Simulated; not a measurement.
# Mo2C: a trial structure relaxed

Where does this trial cell of Mo2C go when cell and atoms are let free?

Program: an electronic-structure code. Level of theory: DFT PBE, scalar-relativistic, plane waves, PAW. These are calculated values, not measurements.

## 1. Starting point

Symmetry: P6_3/mmc, No. 194, hexagonal system. Conventional cell: a = 4.152 Å, b = 4.152 Å, c = 6.712 Å, α = 90.00°, β = 90.00°, γ = 120.00°. Mo (site symmetry -6m2) has 2 C at 1.68 Å as nearest neighbours. Around Mo (site symmetry -6m2) lie 3 Mo at 2.40 Å. C (site symmetry -3m) is surrounded by 2 Mo at 1.68 Å.

Coordinates:

```xyz
6
Lattice="4.1519 0.0000 0.0000 -2.0760 3.5957 0.0000 0.0000 0.0000 6.7115" Properties=species:S:1:pos:R:3 pbc="T T T"
Mo    0.0000    0.0000    1.6779
Mo    0.0000    0.0000    5.0336
Mo    0.0000    2.3971    5.0336
Mo    2.0760    1.1986    1.6779
C     0.0000    0.0000    0.0000
C     0.0000    0.0000    3.3558
```

The cell is invented: random cell by space group and Wyckoff sites (P6_3/mmc, No. 194). Lengths come from tabulated atomic sizes and are only a guess.

## 2. The guess as it stands, on a coarse mesh

File input.yaml:

```yaml
crystal:
  lattice:
    - [4.15193483, 0.0, 0.0]
    - [-2.07596742, 3.59568104, 0.0]
    - [0.0, 0.0, 6.7115329]
  atoms:
    - { symbol: Mo, position: [0.0, 0.0, 0.25] }
    - { symbol: Mo, position: [0.0, 0.0, 0.75] }
    - { symbol: Mo, position: [0.33333333, 0.66666667, 0.75] }
    - { symbol: Mo, position: [0.66666667, 0.33333333, 0.25] }
    - { symbol: C, position: [0.0, 0.0, 0.0] }
    - { symbol: C, position: [0.0, 0.0, 0.5] }
basis:
  ecutwfc: 420
kpoints:
  mp_grid: { grid: [6, 6, 4] }
hamiltonian:
  xc: pbe
scf:
  occupations: { method: gaussian, width: 0.1 }
  lower_state_search: "off"
output:
  forces: true
  stress: true
  eigenvalues: true
```

Run with:

```bash
$ dft run input.yaml --threads 1 --pin off --max-ram 2560MiB --backend cpu --events-out ev --progress --plain --runs-dir out
```

The log of the run (excerpt; [...] marks lines left out):

```text
[...]
SCF converged after 8 iterations
Free energy (F): -20305.698204 eV
[...]
E sigma→0 (E₀):  -20305.676527 eV
Entropy (-TS):   -0.043354 eV (-7.226 meV/atom)
Fermi energy:    13.727200 eV
[...]
--- Forces (eV/Å), atoms counted from 1 ---
  atom   1  Mo     0.00000000     0.00000000     0.00000000
  atom   2  Mo    -0.00000000    -0.00000000     0.00000000
  atom   3  Mo     0.00000000    -0.00000000     0.00000000
  atom   4  Mo    -0.00000000     0.00000000     0.00000000
  atom   5  C     -0.00000000     0.00000000     0.00000000
  atom   6  C      0.00000000     0.00000000     0.00000000
[...]
--- Stress (GPa, compression-positive) ---
       11.469041      -0.000000       0.000000
       -0.000000      11.469041       0.000000
        0.000000       0.000000     119.913600
  P = ⅓ Tr σ = 47.6172 GPa (476.172 kbar)
--- Band table (eV; the first three rows and the last of 21) ---
[...]
```

Wall time 4.2 s (1 thread of Intel Xeon Platinum 8259CL at 2.50GHz (Skylake/Cascade Lake), shared host); peak memory 0.43 GiB.

From the probe: pressure 47.6 GPa, largest force 0.00 eV/Å, gap on this mesh none (metal). A guess like this is first relaxed loosely on the coarse mesh.

## 3. A loose first relaxation

Changes to input.yaml since step 2:

```diff
@@ -25 +25,6 @@
   eigenvalues: true
+relax:
+  adjacent_minimum: "off"
+  f_tol: 0.04
+  max_steps: 70
+  cell: { stress_tol: 0.4 }
```

Run with:

```bash
$ dft run input.yaml --threads 1 --pin off --max-ram 2560MiB --backend cpu --events-out ev --progress --plain --runs-dir out
```

The log of the run:

```text
Warning: RAYON_NUM_THREADS=1 ignored (pool sized by the plan → 1); use --threads N
Engine: dft, x86_64-unknown-linux-gnu
Pseudopotentials: kind: paw
Pseudopotential: Mo, paw, valence charge 14, recommended cutoff 420 eV (normal), Mo.paw
Pseudopotential: C, paw, valence charge 4, recommended cutoff 420 eV (normal), C.paw
Functional definition: PBE
  parameter kappa = 0.804
  parameter beta = 0.06672455060314922
  exchange = pbe_x(kappa = kappa, mu = beta*pi^2/3)
  correlation = pbe_c(beta = beta)
Crystal: 6 atoms, lattice volume = 100.197 Å³
Basis set: ecut = 420 eV, 1949 PW (Γ), exchange–correlation on 60×60×90 points (8 copies of the dense FFT grid, shifted against one another)
Bands: 39, of which v1, the nominal top of the filled ones, is band 32 counted from 1 (31 counted from 0)
Symmetry: 24 space group operations
Space group: P63/mmc (ITA 194), of the structure as read, at distance tolerance 4.6e-5 Å
k-points: 21 of 144
Non-local potential: Mo, projectors of the file, l = 0: 3, l = 1: 2, l = 2: 2, l = 3: 1
Non-local potential: C, projectors of the file, l = 0: 2, l = 1: 2, l = 2: 1
PAW form: soft (Blöchl's): semilocal exchange-correlation on the pseudo side does not see the compensation charge
PAW one-centre angular grid: Mo, 590 points (default); XC on 64 Gauss nodes
PAW one-centre angular grid: C, 110 points (default); XC on 64 Gauss nodes
Initial density: superposition of atomic densities (neutral atoms: chi_scale 0, normalization atom), corrected by the library's trained network
Initial wavefunctions: pseudopotential atomic-orbital guess
Functional: x = pbe(κ = 0.804, μ = 0.2195149727645171), c = pbe(β = 0.06672455060314922)
SCF iter   1: F=—  HF=-20305.734167 eV  |F-HF|=—  |Δ(HF+E_count)|=         —  Δρ=1.77e-2  dr2=2.46e-1  ethr=1.77e-3  ⟨swp⟩=5.4  Hψ=2961  notcnv=0
preconditioner: auto → Kerker (q_TF=auto, 2.532 Å⁻¹)  [metal: Δε(μ)=0.022 eV  Ē_g=5.179 eV  σ=0.100 eV  W_gap=0.13  n_scr=22 (ndim 8)  ℏωp=21.0 eV  f_vac=0.000  D(μ)=8.63/eV (n_scr^D=98)]
SCF iter   2: F=—  HF=-20305.708245 eV  |F-HF|=—  |Δ(HF+E_count)|=   2.59e-2  Δρ=9.19e-3  dr2=6.78e-2  ethr=3.85e-4  ⟨swp⟩=1.0  Hψ=988  notcnv=0  defer=1
SCF iter   3: F=—  HF=-20305.697893 eV  |F-HF|=—  |Δ(HF+E_count)|=   1.04e-2  Δρ=1.23e-3  dr2=1.62e-3  ethr=1.06e-4  ⟨swp⟩=2.1  Hψ=1051  notcnv=0  defer=1
SCF iter   4: F=—  HF=-20305.698154 eV  |F-HF|=—  |Δ(HF+E_count)|=   2.61e-4  Δρ=3.74e-4  dr2=2.14e-4  ethr=2.54e-6  ⟨swp⟩=2.0  Hψ=1099  notcnv=0  defer=1
SCF iter   5: F=—  HF=-20305.698198 eV  |F-HF|=—  |Δ(HF+E_count)|=   4.47e-5  Δρ=1.39e-4  dr2=2.83e-5  ethr=3.35e-7  ⟨swp⟩=2.0  Hψ=1073  notcnv=0  defer=1
SCF iter   6: F=—  HF=-20305.698203 eV  |F-HF|=—  |Δ(HF+E_count)|=   4.67e-6  Δρ=3.94e-5  dr2=2.08e-6  ethr=4.43e-8  ⟨swp⟩=2.0  Hψ=1138  notcnv=0  defer=1
SCF iter   7: F=—  HF=-20305.698204 eV  |F-HF|=—  |Δ(HF+E_count)|=   7.03e-7  Δρ=1.31e-5  dr2=2.07e-7  ethr=3.25e-9  ⟨swp⟩=2.0  Hψ=1089  notcnv=0  defer=1
SCF iter   8: F=-20305.698204 eV  HF=-20305.698204 eV  |F-HF|=2.18e-9  |Δ(HF+E_count)|=   4.60e-8  Δρ=1.84e-6  dr2=2.28e-9  ethr=1.56e-10  ⟨swp⟩=7.8  Hψ=2922  notcnv=0
SCF 1 converged in 8 iterations: F = -20305.698204 eV  dr2 = 2.28e-9
relax step   1: F+E_penalty+E_count = -20305.69820387 eV  Δ(F+E_penalty+E_count) = +0.000e0 eV  max|allowed force component| = 2.405e-16 eV/Å  Δτ_max = 0.0000 Å  P = +47.617 GPa  Ω = 100.197 Å³  (8 SCF iters, dr2 threshold 1.00e-7 eV, accepted)
Crystal: 6 atoms, lattice volume = 106.656 Å³
Basis set: ecut = 420 eV, 2057 PW (Γ), exchange–correlation on 60×60×90 points (8 copies of the dense FFT grid, shifted against one another)
Initial density: handed on by an earlier stage of this run
Initial wavefunctions: those handed on with the density
iter 1 solved again at ethr=7.63e-4 eV; its pass at ethr=3.10e-3 eV (dr2=4.88e-1 eV) is discarded
SCF iter   1: F=—  HF=-20308.906424 eV  |F-HF|=—  |Δ(HF+E_count)|=         —  Δρ=1.68e-2  dr2=4.91e-1  ethr=7.63e-4  ⟨swp⟩=1.0  Hψ=4353  notcnv=0
preconditioner: auto → Kerker (q_TF=auto, 2.506 Å⁻¹)  [metal: Δε(μ)=0.016 eV  Ē_g=4.789 eV  σ=0.100 eV  W_gap=0.09  n_scr=34 (ndim 8)  ℏωp=20.3 eV  f_vac=0.000  D(μ)=8.66/eV (n_scr^D=98)]
SCF iter   2: F=—  HF=-20308.843694 eV  |F-HF|=—  |Δ(HF+E_count)|=   6.27e-2  Δρ=7.66e-3  dr2=1.12e-1  ethr=7.63e-4  ⟨swp⟩=1.9  Hψ=989  notcnv=0
SCF iter   3: F=—  HF=-20308.825009 eV  |F-HF|=—  |Δ(HF+E_count)|=   1.87e-2  Δρ=1.21e-3  dr2=2.01e-3  ethr=1.75e-4  ⟨swp⟩=2.0  Hψ=1075  notcnv=0  defer=1
SCF iter   4: F=—  HF=-20308.824884 eV  |F-HF|=—  |Δ(HF+E_count)|=   1.25e-4  Δρ=4.57e-4  dr2=3.28e-4  ethr=3.15e-6  ⟨swp⟩=2.0  Hψ=1132  notcnv=0  defer=2
SCF iter   5: F=—  HF=-20308.824936 eV  |F-HF|=—  |Δ(HF+E_count)|=   5.19e-5  Δρ=1.41e-4  dr2=3.37e-5  ethr=5.12e-7  ⟨swp⟩=2.2  Hψ=1078  notcnv=0  defer=2
SCF iter   6: F=—  HF=-20308.824953 eV  |F-HF|=—  |Δ(HF+E_count)|=   1.68e-5  Δρ=3.29e-5  dr2=1.05e-6  ethr=5.27e-8  ⟨swp⟩=2.0  Hψ=1112  notcnv=0  defer=2
SCF iter   7: F=-20308.824954 eV  HF=-20308.824954 eV  |F-HF|=4.13e-8  |Δ(HF+E_count)|=   1.03e-6  Δρ=7.46e-6  dr2=5.45e-8  ethr=9.37e-10  ⟨swp⟩=7.0  Hψ=3312  notcnv=0
the search or the solves at the SCF's close seem to have found levels that the self-consistency loop had missed (the run counts 1). By its estimate they hold under 1e-12 electrons; where the run keeps them, the occupations were computed again with them
SCF 2 converged in 7 iterations: F = -20308.824954 eV  dr2 = 5.45e-8
relax step   2: F+E_penalty+E_count = -20308.82495384 eV  Δ(F+E_penalty+E_count) = -3.127e0 eV  max|allowed force component| = 7.401e-16 eV/Å  Δτ_max = 0.0000 Å  P = +29.983 GPa  Ω = 106.656 Å³  energy of the carried Pulay correction = -4.665e-3 eV  (7 SCF iters, dr2 threshold 6.00e-7 eV, accepted)
Crystal: 6 atoms, lattice volume = 112.022 Å³
Basis set: ecut = 420 eV, 2167 PW (Γ), exchange–correlation on 60×60×90 points (8 copies of the dense FFT grid, shifted against one another)
iter 1 solved again at ethr=6.91e-4 eV; its pass at ethr=3.10e-3 eV (dr2=4.42e-1 eV) is discarded
SCF iter   1: F=—  HF=-20310.893539 eV  |F-HF|=—  |Δ(HF+E_count)|=         —  Δρ=1.55e-2  dr2=4.37e-1  ethr=6.91e-4  ⟨swp⟩=1.0  Hψ=4335  notcnv=0
preconditioner: auto → Kerker (q_TF=auto, 2.485 Å⁻¹)  [metal: Δε(μ)=0.009 eV  Ē_g=4.563 eV  σ=0.100 eV  W_gap=0.05  n_scr=34 (ndim 8)  ℏωp=19.8 eV  f_vac=0.005  D(μ)=8.15/eV (n_scr^D=98)]
SCF iter   2: F=—  HF=-20310.846212 eV  |F-HF|=—  |Δ(HF+E_count)|=   4.73e-2  Δρ=7.45e-3  dr2=1.03e-1  ethr=6.82e-4  ⟨swp⟩=1.4  Hψ=883  notcnv=0
SCF iter   3: F=—  HF=-20310.831796 eV  |F-HF|=—  |Δ(HF+E_count)|=   1.44e-2  Δρ=1.11e-3  dr2=1.18e-3  ethr=1.61e-4  ⟨swp⟩=2.0  Hψ=991  notcnv=0
SCF iter   4: F=—  HF=-20310.831803 eV  |F-HF|=—  |Δ(HF+E_count)|=   7.48e-6  Δρ=3.18e-4  dr2=1.18e-4  ethr=1.84e-6  ⟨swp⟩=2.0  Hψ=1154  notcnv=0  defer=1
SCF iter   5: F=—  HF=-20310.831843 eV  |F-HF|=—  |Δ(HF+E_count)|=   3.93e-5  Δρ=1.01e-4  dr2=2.07e-5  ethr=1.84e-7  ⟨swp⟩=2.1  Hψ=1042  notcnv=0  defer=1
SCF iter   6: F=—  HF=-20310.831853 eV  |F-HF|=—  |Δ(HF+E_count)|=   1.04e-5  Δρ=3.12e-5  dr2=1.61e-6  ethr=3.23e-8  ⟨swp⟩=2.0  Hψ=1140  notcnv=0  defer=1
SCF iter   7: F=-20310.831854 eV  HF=-20310.831854 eV  |F-HF|=4.69e-9  |Δ(HF+E_count)|=   8.69e-7  Δρ=6.93e-6  dr2=6.54e-8  ethr=9.37e-10  ⟨swp⟩=6.4  Hψ=3198  notcnv=0
SCF 3 converged in 7 iterations: F = -20310.831854 eV  dr2 = 6.54e-8
relax step   3: F+E_penalty+E_count = -20310.83185392 eV  Δ(F+E_penalty+E_count) = -2.007e0 eV  max|allowed force component| = 5.181e-16 eV/Å  Δτ_max = 0.0000 Å  P = +17.415 GPa  Ω = 112.022 Å³  energy of the carried Pulay correction = -8.140e-3 eV  (7 SCF iters, dr2 threshold 6.00e-7 eV, accepted)
[... 13 lines left out ...]
relax step   4: F+E_penalty+E_count = -20312.00410179 eV  Δ(F+E_penalty+E_count) = -1.172e0 eV  max|allowed force component| = 4.688e-16 eV/Å  Δτ_max = 0.0000 Å  P = +8.149 GPa  Ω = 116.501 Å³  energy of the carried Pulay correction = -1.074e-2 eV  (7 SCF iters, dr2 threshold 6.00e-7 eV, accepted)
[... 12 lines left out ...]
relax step   5: F+E_penalty+E_count = -20312.46645774 eV  Δ(F+E_penalty+E_count) = -4.624e-1 eV  max|allowed force component| = 2.961e-16 eV/Å  Δτ_max = 0.0000 Å  P = +1.599 GPa  Ω = 119.655 Å³  energy of the carried Pulay correction = -1.223e-2 eV  (7 SCF iters, dr2 threshold 6.00e-7 eV, accepted)
[... 11 lines left out ...]
relax step   6: F+E_penalty+E_count = -20312.48602849 eV  Δ(F+E_penalty+E_count) = -1.957e-2 eV  max|allowed force component| = 3.392e-16 eV/Å  Δτ_max = 0.0000 Å  P = +0.208 GPa  Ω = 120.392 Å³  energy of the carried Pulay correction = -1.257e-2 eV  (6 SCF iters, dr2 threshold 6.00e-7 eV, accepted)
[... 9 lines left out ...]
relax step   7: F+E_penalty+E_count = -20312.48613180 eV  Δ(F+E_penalty+E_count) = -1.033e-4 eV  max|allowed force component| = 6.230e-16 eV/Å  Δτ_max = 0.0000 Å  P = +0.003 GPa  Ω = 120.539 Å³  energy of the carried Pulay correction = -1.265e-2 eV  (5 SCF iters, dr2 threshold 5.94e-7 eV, accepted)
[... 12 lines left out ...]
relax step   8: F+E_penalty+E_count = -20312.61115472 eV  Δ(F+E_penalty+E_count) = -1.250e-1 eV  max|allowed force component| = 3.022e-16 eV/Å  Δτ_max = 0.0000 Å  P = +1.215 GPa  Ω = 120.539 Å³  stress off target by 3.08e0 GPa  SCF on the basis re-selected at this cell (its energy is not comparable with the rows above)  (7 SCF iters)
[... 12 lines left out ...]
relax step   9: F+E_penalty+E_count = -20312.61886703 eV  Δ(F+E_penalty+E_count) = -7.712e-3 eV  max|allowed force component| = 2.159e-16 eV/Å  Δτ_max = 0.0000 Å  P = +0.175 GPa  Ω = 121.333 Å³  energy of the carried Pulay correction = -5.988e-4 eV  (6 SCF iters, dr2 threshold 6.00e-7 eV, accepted)
iter 1 solved again at ethr=2.05e-7 eV; its pass at ethr=3.10e-3 eV (dr2=1.31e-4 eV) is discarded
SCF iter   1: F=—  HF=-20312.619426 eV  |F-HF|=—  |Δ(HF+E_count)|=         —  Δρ=5.99e-5  dr2=6.12e-7  ethr=2.05e-7  ⟨swp⟩=3.0  Hψ=5188  notcnv=0
preconditioner: auto → LDOS  [metal: Δε(μ)=0.052 eV  Ē_g=4.363 eV  σ=0.100 eV  W_gap=0.27  n_scr=36 (ndim 8)  ℏωp=19.1 eV  f_vac=0.017  D(μ)=3.74/eV (n_scr^D=36)  β→1.0]
SCF iter   2: F=—  HF=-20312.619495 eV  |F-HF|=—  |Δ(HF+E_count)|=   6.93e-5  Δρ=2.91e-5  dr2=1.97e-6  ethr=9.55e-10  ⟨swp⟩=2.1  Hψ=1468  notcnv=0
SCF iter   3: F=—  HF=-20312.619495 eV  |F-HF|=—  |Δ(HF+E_count)|=   1.69e-7  Δρ=1.24e-5  dr2=3.88e-7  ethr=9.55e-10  ⟨swp⟩=2.0  Hψ=1162  notcnv=0
SCF iter   4: F=—  HF=-20312.619495 eV  |F-HF|=—  |Δ(HF+E_count)|=   3.34e-8  Δρ=3.24e-6  dr2=2.45e-8  ethr=6.06e-10  ⟨swp⟩=1.6  Hψ=845  notcnv=0
SCF iter   5: F=-20312.619495 eV  HF=-20312.619495 eV  |F-HF|=1.78e-10  |Δ(HF+E_count)|=   2.50e-9  Δρ=4.01e-7  dr2=3.06e-10  ethr=6.00e-12  ⟨swp⟩=3.2  Hψ=2952  notcnv=0
SCF 10 converged in 5 iterations: F = -20312.619495 eV  dr2 = 3.06e-10
relax step  10: F+E_penalty+E_count = -20312.61949497 eV  Δ(F+E_penalty+E_count) = -6.279e-4 eV  max|allowed force component| = 3.392e-16 eV/Å  Δτ_max = 0.0000 Å  P = +0.174 GPa  Ω = 121.333 Å³  stress off target by 3.63e-1 GPa  SCF on the basis re-selected at this cell (its energy is not comparable with the rows above)  (5 SCF iters)
basis re-selected at this cell: Δ(F+E_penalty+E_count) = -6.279e-4 eV, ΔP = -0.001 GPa vs the last step (what re-selecting the basis moved, of the pressure what is left beyond the Pulay correction that the steps carried, after the strain that the cell walked since its last selection, with what the two solves' SCF thresholds leave and, on support functions, any second-order correction that the steps lacked; it is no measure of the basis error at this ecutwfc). This SCF's stress stands 3.63e-1 GPa from its target on what of the cell is left free (relax.cell.stress_tol is 4.00e-1 GPa) and its largest allowed force component is 3.39e-16 eV/Å (relax.f_tol is 4.00e-2 eV/Å): within both
SCF converged after 5 iterations
Free energy (F): -20312.619495 eV
Harris-Foulkes:  -20312.619495 eV  (|F-HF|=1.78e-10)
Internal energy: -20312.600781 eV  (E = F + TS)
E sigma→0 (E₀):  -20312.610138 eV
Entropy (-TS):   -0.018714 eV (-3.119 meV/atom)
Fermi energy:    10.296506 eV
--- Per-component energies (eV) ---
  E_band       = -767.807470
  E_kinetic    = 1928.357188
  E_local      = -6083.703975  (includes V_loc(G=0)·N_el)
  E_nonlocal   = 640.080294
  E_hartree    = 2180.283329
  E_xc         = -818.973239
  E_vxc        = -1020.045092  (∫ρ·V_xc dr)
  E_paw        = -13005.997326  (= ΣΔE_a)
  E_vpaw       = -593.062622  (= ΣTr[D̂ρ^β])
  E_aug_tail   = 0.000206  (compensation charges beyond the density's cutoff)
  E_ewald      = -5152.647259
  E_smearing   = -0.018714  (= −TS)
  E_closure    = 0.000000  (closes the sum)
  Σ components = -20312.619495   (vs F -20312.619495, Δ=0.00e0)
--- Forces (eV/Å), atoms counted from 1 ---
  atom   1  Mo     0.00000000    -0.00000000     0.00000000
  atom   2  Mo    -0.00000000     0.00000000     0.00000000
  atom   3  Mo    -0.00000000    -0.00000000     0.00000000
  atom   4  Mo    -0.00000000     0.00000000     0.00000000
  atom   5  C      0.00000000     0.00000000     0.00000000
  atom   6  C      0.00000000     0.00000000     0.00000000
  max |Σ_I F_I| component: 1.85e-16 eV/Å
--- Stress (GPa, compression-positive) ---
        0.079583      -0.000000       0.000000
       -0.000000       0.079583       0.000000
        0.000000       0.000000       0.363146
  P = ⅓ Tr σ = 0.1741 GPa (1.741 kbar)
--- Band table (eV; the first three rows and the last of 21) ---
  k-point 0: bands = ["-50.8569", "-50.8568", "-49.9791", "-49.9791", "-25.5192", "-25.5192", "-25.5182", "-25.5182", "-25.0178", "-25.0097", "-24.2515", "-24.2411", "-23.6797", "-23.6797", "-23.6788", "-23.6788", "-0.0332", "1.6849", "5.6396", "6.4920", "6.6114", "7.0982", "7.0982", "8.5465", "8.5465", "9.1560", "9.1560", "9.6280", "9.6280", "10.0595", "10.0595", "10.0994", "10.1284", "10.1284", "10.2687", "11.1451", "11.1451", "11.1651", "11.1651"]
  k-point 1: bands = ["-50.8569", "-50.8568", "-49.9791", "-49.9791", "-25.5191", "-25.5191", "-25.5183", "-25.5183", "-25.0166", "-25.0109", "-24.2500", "-24.2426", "-23.6796", "-23.6796", "-23.6790", "-23.6790", "0.1433", "1.3050", "6.2844", "6.5091", "6.6158", "7.2295", "7.2295", "8.1443", "8.1443", "9.3294", "9.4230", "9.4230", "9.6352", "9.6352", "10.0514", "10.0514", "10.1120", "10.1120", "10.3626", "11.0630", "11.0630", "11.0696", "11.1056"]
  k-point 2: bands = ["-50.8568", "-50.8568", "-49.9791", "-49.9791", "-25.5187", "-25.5187", "-25.5187", "-25.5187", "-25.0137", "-25.0137", "-24.2463", "-24.2463", "-23.6793", "-23.6793", "-23.6793", "-23.6793", "0.6390", "0.6390", "6.5456", "6.5456", "7.6038", "7.6038", "7.6038", "7.6038", "7.7791", "7.7791", "9.6138", "9.6138", "9.6138", "9.6138", "10.0695", "10.0695", "10.0695", "10.0695", "10.6427", "10.6427", "11.0381", "11.0381", "11.0381"]
  k-point 20: bands = ["-50.7052", "-50.7052", "-50.1473", "-50.1473", "-25.7482", "-25.7482", "-24.9088", "-24.9088", "-24.8184", "-24.8184", "-24.3799", "-24.3799", "-24.3584", "-24.3584", "-23.3967", "-23.3967", "0.9838", "0.9838", "6.1465", "6.1465", "6.3874", "6.3874", "7.6172", "7.6172", "7.6731", "7.6731", "8.6783", "8.6783", "8.7672", "8.7672", "9.8635", "9.8635", "10.5370", "10.5370", "11.7531", "11.7531", "11.9173", "11.9173", "13.1674"]
--- Relaxed structure (8 steps of the walk, 8 accepted, 2 SCFs on fresh bases) ---
  F+E_penalty+E_count = -20312.61949497 eV   max|allowed force component| = 3.392e-16 eV/Å   (the final SCF, on the basis selected at the relaxed cell)
  cell:  # Å, volume = 121.3330 Å³
    - [4.143123131983933, 2.8806246135208814e-9, 0.0]
    - [-2.071561568486661, 3.5880498818647215, 0.0]
    - [0.0, 0.0, 8.161928310878938]
  atoms:
    - { symbol: Mo, position: [-5.742165413600589e-33, -3.039382266259131e-34, 0.25] }
    - { symbol: Mo, position: [4.12462522813617e-33, 1.870496378484827e-34, 0.7499999999999999] }
    - { symbol: Mo, position: [0.33333333333333326, 0.6666666666666666, 0.7499999999999999] }
    - { symbol: Mo, position: [0.6666666666666666, 0.3333333333333334, 0.25] }
    - { symbol: C, position: [3.020321129669003e-34, 1.7338009219729634e-34, 1.8837864589043175e-37] }
    - { symbol: C, position: [1.1382208774318938e-35, -1.3153453514245416e-34, 0.5] }
```

Run time: 47 s. Hardware: 1 thread of Intel Xeon Platinum 8259CL at 2.50GHz (Skylake/Cascade Lake), shared host; peak memory 0.48 GiB.

Step by step:

```csv
step,E - E(step 1) (eV/cell),largest force component (eV/Å),pressure (GPa),volume (Å³)
1,0.0000,0.0000,47.62,100.20
2,-3.1267,0.0000,29.98,106.66
3,-5.1336,0.0000,17.41,112.02
4,-6.3059,0.0000,8.15,116.50
5,-6.7683,0.0000,1.60,119.66
6,-6.7878,0.0000,0.21,120.39
7,-6.7879,0.0000,0.00,120.54
8,-6.9130,0.0000,1.22,120.54
9,-6.9207,0.0000,0.18,121.33
10,-6.9213,0.0000,0.17,121.33
```

Step 1 is the start. Steps 8, 10 each repeat the geometry before them on a plane-wave basis chosen anew, so the energy can jump there without any move.

|  | before | after | change |
| --- | --- | --- | --- |
| a (Å) | 4.152 | 4.143 | -0.2 % |
| b (Å) | 4.152 | 4.143 | -0.2 % |
| c (Å) | 6.712 | 8.162 | +21.6 % |
| volume (Å³/atom) | 16.70 | 20.22 | +21.1 % |
| shortest distance (Å) | 1.678 | 2.040 | +21.6 % |
| space group (0.01 Å) | P6_3/mmc | P6_3/mmc | same |

Forces and stress were held to the start's 24 operations: a distortion of lower symmetry was not tested.

[end of part 1 of 2]
